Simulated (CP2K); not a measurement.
# Two attempts at CH4OSn (SMILES [CH3][Sn][OH])

Wanted: energy and gradient of CH4OSn, GFN2-xTB.

The calculation is run with CP2K 2026.2.

### 1 The molecule

The species is CH4OSn (7 atoms), typed as a singlet with charge 0. As SMILES, `[CH3][Sn][OH]`. Geometry: a GFN2-xTB relaxation, a rough one for these elements and not checked as a minimum.

Bond lengths: C1–Sn2 2.283 Å, Sn2–O3 2.028 Å, C1–H4 1.093 Å, C1–H5 1.091 Å, C1–H6 1.092 Å, O3–H7 0.954 Å. Angles: C1–Sn2–O3 97.0°, Sn2–C1–H4 110.1°, Sn2–C1–H5 113.8°, Sn2–C1–H6 111.2°, Sn2–O3–H7 125.2°, H4–C1–H5 106.9°, H4–C1–H6 107.1°, H5–C1–H6 107.5°.

### 2 First attempt

Input file molecule.xyz:

```xyz
7

C     -0.847950     0.506590    -0.276650
Sn     1.269760     0.137730    -1.044520
O      1.889060    -1.035340     0.489090
H     -1.510670    -0.301560    -0.597880
H     -1.288660     1.438970    -0.632880
H     -0.873470     0.526870     0.814740
H      1.361930    -1.273260     1.248100
```

Input file run.inp:

```
&GLOBAL
  PROJECT_NAME run
  RUN_TYPE ENERGY_FORCE
  PRINT_LEVEL MEDIUM
&END GLOBAL

&FORCE_EVAL
  METHOD QS
  &DFT
    &QS
      METHOD XTB
      EPS_DEFAULT 1.0E-10
      &XTB
        GFN_TYPE TBLITE
        &TBLITE
          METHOD GFN2
        &END TBLITE
        CHECK_ATOMIC_CHARGES F
      &END XTB
    &END QS
    &POISSON
      PERIODIC NONE
      POISSON_SOLVE ANALYTIC
    &END POISSON
    &SCF
      SCF_GUESS ATOMIC
      EPS_SCF 1.0E-07
      MAX_SCF 150
      ADDED_MOS 2
      &DIAGONALIZATION
        ALGORITHM STANDARD
      &END DIAGONALIZATION
      &MIXING
        METHOD DIRECT_P_MIXING
        ALPHA 0.4
      &END MIXING
      &SMEAR ON
        METHOD FERMI_DIRAC
        ELECTRONIC_TEMPERATURE [K] 300
      &END SMEAR
    &END SCF
    &PRINT
      &MOMENTS
        PERIODIC F
        REFERENCE COM
        MAX_MOMENT 1
      &END MOMENTS
      &MO ON
        ENERGIES T
        OCCUPATION_NUMBERS T
        NDIGITS 6
        &EACH
          QS_SCF 0
        &END EACH
        ADD_LAST NUMERIC
      &END MO
      &HIRSHFELD OFF
      &END HIRSHFELD
    &END PRINT
  &END DFT
  &SUBSYS
    &CELL
      ABC 15.4 14.7 14.3
      PERIODIC NONE
    &END CELL
    &TOPOLOGY
      COORD_FILE_NAME molecule.xyz
      COORD_FILE_FORMAT XYZ
      &CENTER_COORDINATES
      &END CENTER_COORDINATES
    &END TOPOLOGY
  &END SUBSYS
  &PRINT
    &FORCES ON
    &END FORCES
  &END PRINT
&END FORCE_EVAL
```

Launch:

```
$ OMP_NUM_THREADS=1 cp2k.psmp run.inp > run.out
```

Output:

```text
Possible matches for unknown keyword

 POISSON_SOLVE

   keyword POISSON_SOLVER in section %__ROOT__%FORCE_EVAL%DFT%POISSON score:  109
   keyword POISSON_SOLVER in section %__ROOT__%FORCE_EVAL%MM%POISSON score:  109
   keyword POISSON_SOLVER in section %__ROOT__%FORCE_EVAL%QMMM%PERIODIC%POISSON score:  109
   keyword POISSON in section %__ROOT__%FORCE_EVAL%DFT%POISSON score:  104
   keyword POISSON in section %__ROOT__%FORCE_EVAL%MM%POISSON score:  104

 *******************************************************************************
 *   ___                                                                       *
 *  /   \                                                                      *
 * [ABORT]                                                                     *
 *  \___/        found an unknown keyword POISSON_SOLVE in section POISSON     *
 *    |                                                                        *
 *  O/|                                                                        *
 * /| |                                                                        *
 * / \                                               input/input_parsing.F:253 *
 *******************************************************************************

 ===== Routine Calling Stack =====

            5 section_vals_parse
            4 section_vals_parse
            3 section_vals_parse
            2 section_vals_parse
            1 read_input

Program received signal SIGABRT: Process abort signal.

Backtrace for this error:
#0  0x5d4624c0f957 in ???
#1  0x5d46454c4cac in __pthread_kill_implementation
#2  0x5d464546bfb7 in raise
#3  0x5d4645455d37 in abort
#4  0x5d46252e2d83 in ???
#5  0x5d46252e4297 in ???
#6  0x5d46254542b7 in ???
#7  0x5d46254538f7 in ???
#8  0x5d46254538f7 in ???
#9  0x5d46254538f7 in ???
#10  0x5d4624d29807 in ???
#11  0x5d4625594e8b in ???
#12  0x5d4625599d0b in ???
#13  0x5d4624cb0db3 in ???
#14  0x5d4624caef13 in ???
#15  0x5d4645456573 in __libc_start_call_main
#16  0x5d4645456657 in __libc_start_main_impl
#17  0x5d4624caf06f in ???
#18  0xffffffffffffffff in ???
```

It took 0.49 s on 1 thread of Arm Neoverse N1, shared host; peak memory 0.13 GiB.

### 3 Reading the log

The input was rejected.

The log says `\___/        found an unknown keyword POISSON_SOLVE in section POISSON`. The fault: the input text is malformed or holds a word that the program doesn't know.

### 4 Try two

molecule.xyz is that of step 2.

Input file qs.inp:

```
&GLOBAL
  PROJECT qs
  RUN_TYPE ENERGY_FORCE
  PRINT_LEVEL MEDIUM
&END GLOBAL
&FORCE_EVAL
  METHOD QUICKSTEP
  &DFT
    CHARGE 0
    MULTIPLICITY 1
    &QS
      METHOD XTB
      EPS_DEFAULT 1.0E-10
      &XTB
        GFN_TYPE TBLITE
        &TBLITE
          METHOD GFN2
        &END TBLITE
        CHECK_ATOMIC_CHARGES F
      &END XTB
    &END QS
    ! cluster boundary conditions
    &POISSON
      PERIODIC NONE
      POISSON_SOLVER ANALYTIC
    &END POISSON
    &SCF
      SCF_GUESS ATOMIC
      EPS_SCF 1.0E-07
      MAX_SCF 150
      ADDED_MOS 2
      &DIAGONALIZATION
        ALGORITHM STANDARD
      &END DIAGONALIZATION
      &MIXING
        METHOD DIRECT_P_MIXING
        ALPHA 0.4
      &END MIXING
      &SMEAR ON
        METHOD FERMI_DIRAC
        ELECTRONIC_TEMPERATURE [K] 300
      &END SMEAR
    &END SCF
    &PRINT
      &MOMENTS
        PERIODIC F
        REFERENCE COM
        MAX_MOMENT 1
      &END MOMENTS
      &MO ON
        ENERGIES T
        OCCUPATION_NUMBERS T
        NDIGITS 6
        &EACH
          QS_SCF 0
        &END EACH
        ADD_LAST NUMERIC
      &END MO
      &HIRSHFELD OFF
      &END HIRSHFELD
    &END PRINT
  &END DFT
  ! atoms, cell and kinds
  &SUBSYS
    &CELL
      ABC [angstrom] 15.4 14.7 14.3
      PERIODIC NONE
    &END CELL
    &TOPOLOGY
      COORD_FILE_NAME molecule.xyz
      COORD_FILE_FORMAT XYZ
      &CENTER_COORDINATES
      &END CENTER_COORDINATES
    &END TOPOLOGY
  &END SUBSYS
  &PRINT
    &FORCES ON
    &END FORCES
  &END PRINT
&END FORCE_EVAL
```

Launch:

```
$ OMP_NUM_THREADS=1 cp2k.psmp qs.inp > qs.out
```

Output:

```text
CP2K| version string:                                       CP2K version 2026.2
 CP2K| Input file name                                                    qs.inp

 GLOBAL| Basis set file name                                           BASIS_SET
 GLOBAL| Potential file name                                           POTENTIAL
 GLOBAL| Coordinate file name                                       molecule.xyz
 GLOBAL| Method name                                                        CP2K
 GLOBAL| Project name                                                         qs
 GLOBAL| Run type                                                   ENERGY_FORCE
 GLOBAL| FFT library                                                       FFTW3
 GLOBAL| Diagonalization library                                       ScaLAPACK
 GLOBAL| Global print level                                               MEDIUM
 GLOBAL| Total number of message passing processes                             1
 GLOBAL| Number of threads for this process                                    1
 GLOBAL| CPU model name                                                  UNKNOWN

[... 48 lines left out ...]
 xTB| tblite SCC mixer min weight:                                     1.000E+00
[... 1 line left out ...]
 xTB| tblite SCC mixer weight factor:                                  1.000E-02
[... 173 lines left out ...]
  *** SCF run converged in    34 steps ***
[... 2 lines left out ...]
  Repulsive potential energy:                                   0.07035490631510
[... 1 line left out ...]
  Self-consistent dispersion energy:                           -0.00304977174005
[... 2 lines left out ...]
  Electronic entropic energy:                                  -0.00000000000000
[... 2 lines left out ...]
  Total energy:                                               -10.36727802357537
[... 14 lines left out ...]
 TB_DIPOLE| Dipole type                                             non-periodic
[... 1 line left out ...]
 TB_DIPOLE| Moment [a.u.]          -0.25604572       0.36651514      -0.43211486
[... 1 line left out ...]
 TB_DIPOLE| Derivative [a.u.]       0.00000000       0.00000000       0.00000000
[... 55 lines left out ...]
 -------------------------------------------------------------------------------
```

Run time: 0.49 s. Hardware: 1 thread of Arm Neoverse N1, shared host; peak memory 0.14 GiB.

### 5 What came out

At GFN2-xTB:

```
                                 quantity         value
                             total energy  -10.36728 Eh
dipole moment (from atomic charges alone)        1.58 D
                              HOMO energy      -9.94 eV
                              LUMO energy      -6.61 eV
                            HOMO–LUMO gap       3.34 eV
                 largest force on an atom    0.020 eV/Å
```

Mulliken charges run from -0.55 on O3 to +0.36 on Sn2.
